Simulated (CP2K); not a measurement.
# B2O2 (diboron dioxide) at AM1

What is the vertical electron affinity of B2O2 (diboron dioxide) at AM1? 

The results are computed with CP2K 2026.2.

2 further runs of the same task are left out: 2 set aside as unsound or not needed.

**1. The system as given**

The species is B2O2 (4 atoms), meant as a singlet with charge 0. SMILES: `O=BB=O`. The coordinates come from a PBE0-D4/def2-TZVP relaxation.

Bond lengths: O1–B2 1.197 Å, B2–B3 1.640 Å, B3–O4 1.197 Å. Angles: O1–B2–B3 180.0°, B2–B3–O4 180.0°.

**2. The energy at AM1**

qs.inp reads:

```
&GLOBAL
 PROJECT qs
 RUN_TYPE ENERGY
 PRINT_LEVEL MEDIUM
&END GLOBAL

&FORCE_EVAL
 METHOD Quickstep
 &DFT
  CHARGE 0
  MULTIPLICITY 1
  &QS
   METHOD AM1
   EPS_DEFAULT 1.0E-10
   &SE
    &COULOMB
     CUTOFF [angstrom] 50
     RC_RANGE [angstrom] 0
    &END COULOMB
    &EXCHANGE
     CUTOFF [angstrom] 50
     RC_RANGE [angstrom] 0
    &END EXCHANGE
   &END SE
  &END QS
  &POISSON
   PERIODIC NONE
   POISSON_SOLVER ANALYTIC
  &END POISSON
  &SCF
   SCF_GUESS ATOMIC
   EPS_SCF 1.0E-06
   MAX_SCF 150
   ADDED_MOS 2
   &DIAGONALIZATION
    ALGORITHM STANDARD
   &END DIAGONALIZATION
   &MIXING
    METHOD DIRECT_P_MIXING
    ALPHA 0.4
   &END MIXING
  &END SCF
  &PRINT
   &MOMENTS
    PERIODIC F
    REFERENCE COM
    MAX_MOMENT 1
   &END MOMENTS
   &MO ON
    ENERGIES T
    OCCUPATION_NUMBERS T
    NDIGITS 6
    &EACH
     QS_SCF 0
    &END EACH
    ADD_LAST NUMERIC
   &END MO
   &HIRSHFELD OFF
   &END HIRSHFELD
  &END PRINT
 &END DFT
 &SUBSYS
  &CELL
   ABC [angstrom] 9.5 8.9 11.6
   PERIODIC NONE
  &END CELL
  &COORD
   UNIT bohr
   O     -1.4042366     0.8688205     3.4348607
   B     -0.5712642     0.3535111     1.3967344
   B      0.5709807    -0.3532276    -1.3969233
   O      1.4045011    -0.8691228    -3.4346717
  &END COORD
  &TOPOLOGY
   &CENTER_COORDINATES
   &END CENTER_COORDINATES
  &END TOPOLOGY
 &END SUBSYS
&END FORCE_EVAL
```

On the command line:

```bash
$ OMP_NUM_THREADS=1 cp2k.psmp -i qs.inp -o qs.out
```

Output, cut to the lines that bear on the results:

```text
CP2K| version string:                                       CP2K version 2026.2
[...]
 GLOBAL| Method name                                                        CP2K
[...]
 GLOBAL| Run type                                                         ENERGY
[...]
                             - Atoms:                                          4
[...]
                             - Spherical basis functions:                     16
[...]
 Number of electrons:                                                         18
[...]
     1 P_Mix/Diag. 0.40E+00    0.0     0.60680562       -23.9854963845 -2.40E+01
[...]
    14 DIIS/Diag.  0.34E-06    0.0     0.00000055       -28.7394066579 -3.10E-10
  *** SCF run converged in    14 steps ***
  Core-core repulsion energy [eV]:                            698.00495093580116
  Core Hamiltonian energy [eV]:                             -1272.04939499966554
  Two-electron integral energy [eV]:                         -415.98916462949006
  Electronic energy [eV]:                                   -1480.04397731441054
  Total energy [eV]:                                         -782.03902637860949
  Atomic reference energy [eV]:                               776.56803191764538
  Heat of formation [kcal/mol]:                              -126.16413945108019
[...]
 SE_DIPOLE| Moment [Debye]          0.00045540      -0.00048900       0.00032928
 SE_DIPOLE| Derivative [a.u.]       0.00000000       0.00000000       0.00000000
 ENERGY| Total FORCE_EVAL ( QS ) energy [hartree]            -28.739406657930243
[...]
```

It took 0.2 s on 1 thread of Arm Neoverse V2, shared host.

**3. The doublet anion**

mol.inp reads:

```
&GLOBAL
    PROJECT mol
    RUN_TYPE ENERGY
    PRINT_LEVEL MEDIUM
&END GLOBAL

&FORCE_EVAL
    METHOD QS
    &DFT
        CHARGE -1
        MULTIPLICITY 2
        SPIN_POLARIZED T
        ! Quickstep
        &QS
            METHOD AM1
            EPS_DEFAULT 1.0E-10
            &SE
                &COULOMB
                    CUTOFF [angstrom] 50
                    RC_RANGE [angstrom] 0
                &END COULOMB
                &EXCHANGE
                    CUTOFF [angstrom] 50
                    RC_RANGE [angstrom] 0
                &END EXCHANGE
            &END SE
        &END QS
        &POISSON
            PERIODIC NONE
            POISSON_SOLVER ANALYTIC
        &END POISSON
        &SCF
            SCF_GUESS ATOMIC
            EPS_SCF 1.0E-06
            MAX_SCF 150
            ADDED_MOS 2
            &DIAGONALIZATION
                ALGORITHM STANDARD
            &END DIAGONALIZATION
            &MIXING
                METHOD DIRECT_P_MIXING
                ALPHA 0.4
            &END MIXING
        &END SCF
        ! extra output
        &PRINT
            &MOMENTS
                PERIODIC F
                REFERENCE COM
                MAX_MOMENT 1
            &END MOMENTS
            &MO ON
                ENERGIES T
                OCCUPATION_NUMBERS T
                NDIGITS 6
                &EACH
                    QS_SCF 0
                &END EACH
                ADD_LAST NUMERIC
            &END MO
            &HIRSHFELD OFF
            &END HIRSHFELD
        &END PRINT
    &END DFT
    &SUBSYS
        &CELL
            ABC [angstrom] 9.5 8.9 11.6
            PERIODIC NONE
        &END CELL
        &COORD
            UNIT bohr
            O     -1.4042366     0.8688205     3.4348607
            B     -0.5712642     0.3535111     1.3967344
            B      0.5709807    -0.3532276    -1.3969233
            O      1.4045011    -0.8691228    -3.4346717
        &END COORD
        &TOPOLOGY
            &CENTER_COORDINATES
            &END CENTER_COORDINATES
        &END TOPOLOGY
    &END SUBSYS
&END FORCE_EVAL
```

On the command line:

```bash
$ OMP_NUM_THREADS=1 cp2k.psmp -i mol.inp > mol.out 2>&1
```

Output, cut to the lines that bear on the results:

```text
CP2K| version string:                                       CP2K version 2026.2
[...]
 GLOBAL| Method name                                                        CP2K
[...]
 GLOBAL| Run type                                                         ENERGY
[...]
                             - Atoms:                                          4
[...]
                             - Spherical basis functions:                     16
[...]
 Number of electrons:                                                         10
[...]
     1 P_Mix/Diag. 0.40E+00    0.0     0.52534739       -24.2462465154 -2.42E+01
[...]
    15 DIIS/Diag.  0.11E-06    0.0     0.00000024       -28.7633056242 -6.53E-12
  *** SCF run converged in    15 steps ***
  Core-core repulsion energy [eV]:                            698.00495093580116
  Core Hamiltonian energy [eV]:                             -1321.54876756004091
  Two-electron integral energy [eV]:                         -318.29106740117192
  Electronic energy [eV]:                                   -1480.69430126062662
  Total energy [eV]:                                         -782.68935032482568
  Atomic reference energy [eV]:                               776.56803191764538
  Heat of formation [kcal/mol]:                              -141.16096710722243
[...]
 SE_DIPOLE| Moment [Debye]         -0.00000373       0.00000058       0.00002112
 SE_DIPOLE| Derivative [a.u.]       0.00000000       0.00000000       0.00000000
 ENERGY| Total FORCE_EVAL ( QS ) energy [hartree]            -28.763305624246851
[...]
```

Run time: 0.22 s. Hardware: 1 thread of Arm Neoverse V2, shared host.

**4. What came out**

At AM1:

| quantity | value |
| --- | --- |
| singlet B2O2: total energy | -28.73941 Eh |
| singlet B2O2: dipole moment | 0.00 D |
| singlet B2O2: HOMO energy | -14.33 eV |
| singlet B2O2: LUMO energy | -0.43 eV |
| singlet B2O2: HOMO–LUMO gap | 13.91 eV |
| singlet B2O2: heat of formation | -126.2 kcal/mol |
| doublet anion: total energy | -28.76331 Eh |
| doublet anion: HOMO energy (highest over α and β) | -0.88 eV |
| doublet anion: LUMO energy (lowest over α and β) | 8.16 eV |
| doublet anion: heat of formation | -141.2 kcal/mol |
| vertical electron affinity (to the doublet anion) | 0.650 eV |

In words: At fixed nuclei the extra electron is bound by 0.65 eV (62.7 kJ/mol). A minimal valence basis can't be trusted even for the sign of an electron affinity.
